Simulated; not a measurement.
**Li2H2 ((LiH)2 ring) at PBE/STO-3G**

Aim: the electronic atomisation energy of Li2H2 ((LiH)2 ring) at PBE/STO-3G, from 3 runs. 

The results are computed with an electronic-structure code.

35 further runs of the same task are left out: 35 set aside as unsound or not needed.

### 1 The structure to begin with

Li2H2 has 4 atoms, charge 0, and is taken as a singlet. The shape comes from GFN2-xTB, which is rough for such elements, and wasn't checked as a minimum.

Bond lengths: Li1–H2 1.684 Å, H2–Li3 1.685 Å, Li1–H4 1.686 Å, Li3–H4 1.684 Å. Angles: Li1–H2–Li3 81.5°, Li1–H4–Li3 81.5°, H2–Li1–H4 98.5°, H2–Li3–H4 98.5°.

### 2 The energy at PBE/STO-3G

File in.yaml:

```yaml
crystal:
  periodic: [false, false, false]
  atoms:
    - {symbol: Li, position_ang: [0.748450, 0.467780, -0.657020]}
    - {symbol: H, position_ang: [-0.711410, 1.057560, -0.059410]}
    - {symbol: Li, position_ang: [-0.748660, -0.467860, 0.656490]}
    - {symbol: H, position_ang: [0.711620, -1.057470, 0.059940]}
basis:
  gaussian:
    orbitals: STO-3G
hamiltonian:
  xc: pbe
accuracy: high
```

The run is started by

```sh
$ dft run in.yaml --threads 1 --pin off --max-ram 2610MiB --events-out events.jsonl --progress --plain --runs-dir runs
```

The program printed:

```text
Warning: RAYON_NUM_THREADS=1 ignored (pool sized by the plan → 1); use --threads N
Functional definition: PBE
  name "PBE"
  parameter kappa = 0.804
  parameter beta = 0.06672455060314922
  exchange = pbe_x(kappa = kappa, mu = beta*pi^2/3)
  correlation = pbe_c(beta = beta)
189 factors; integrals over basis functions are off by at most 1.2e-9 eV
mean field evaluation 1: about -432.9414 eV, gradient 7.7e0 eV
mean field evaluation 2: about -433.1504 eV, gradient 4.8e0 eV
mean field evaluation 4: about -433.2869 eV, gradient 6.0e-2 eV
mean field evaluation 8: about -433.2480 eV, gradient 6.3e-3 eV
mean field -433.24801155 eV, -15.9215707583 hartree, gradient 6.2e-8 eV, S^2 0.000000; 0 other end points of the search recorded, 0 dependent functions left out
reference -433.24801475 eV, -15.9215708758 hartree; 4, 4 occupied and 8, 8 virtual orbitals, 189 factors
Total energy: -433.24801475 eV, -15.9215708758 hartree
```

It took 0.32 s on 1 thread of AMD EPYC 9R45 (Zen 5), shared host.

### 3 The H atom

File job.yaml:

```yaml
crystal:
  periodic: [false, false, false]
  atoms:
    - symbol: H
      position_ang: [0.000000, 0.000000, 0.000000]
basis:
  gaussian:
    orbitals: STO-3G
magnetization:
  spin_polarized: true
  initial_magnetization: 1
hamiltonian:
  xc: {name: PBE}
accuracy: high
```

Run the same way, it converges to -0.46438 Eh (log not shown).

### 4 The Li atom, same level

File molecule.yaml:

```yaml
crystal:
  periodic: [false, false, false]
  atoms:
    - {symbol: Li, position_ang: [0.000000, 0.000000, 0.000000]}
basis:
  gaussian: {orbitals: STO-3G}
magnetization: {spin_polarized: true, initial_magnetization: 1}
hamiltonian: {xc: pbe}
accuracy: high
```

Run the same way, it converges to -7.33954 Eh (log not shown).

### 5 What came out

At PBE/STO-3G:

| quantity | value |
| --- | --- |
| molecule: total energy | -15.92157 Eh |
| H atom: total energy | -0.46438 Eh |
| H atom: ⟨S²⟩ | 0.750 |
| Li atom: total energy | -7.33954 Eh |
| Li atom: ⟨S²⟩ | 0.750 |
| electronic atomisation energy | 8.537 eV |

Taking the molecule apart into free atoms costs 8.54 eV (197 kcal/mol), before zero-point energy and without spin-orbit coupling. In a minimal basis such a difference can be off by several eV, whatever the method.
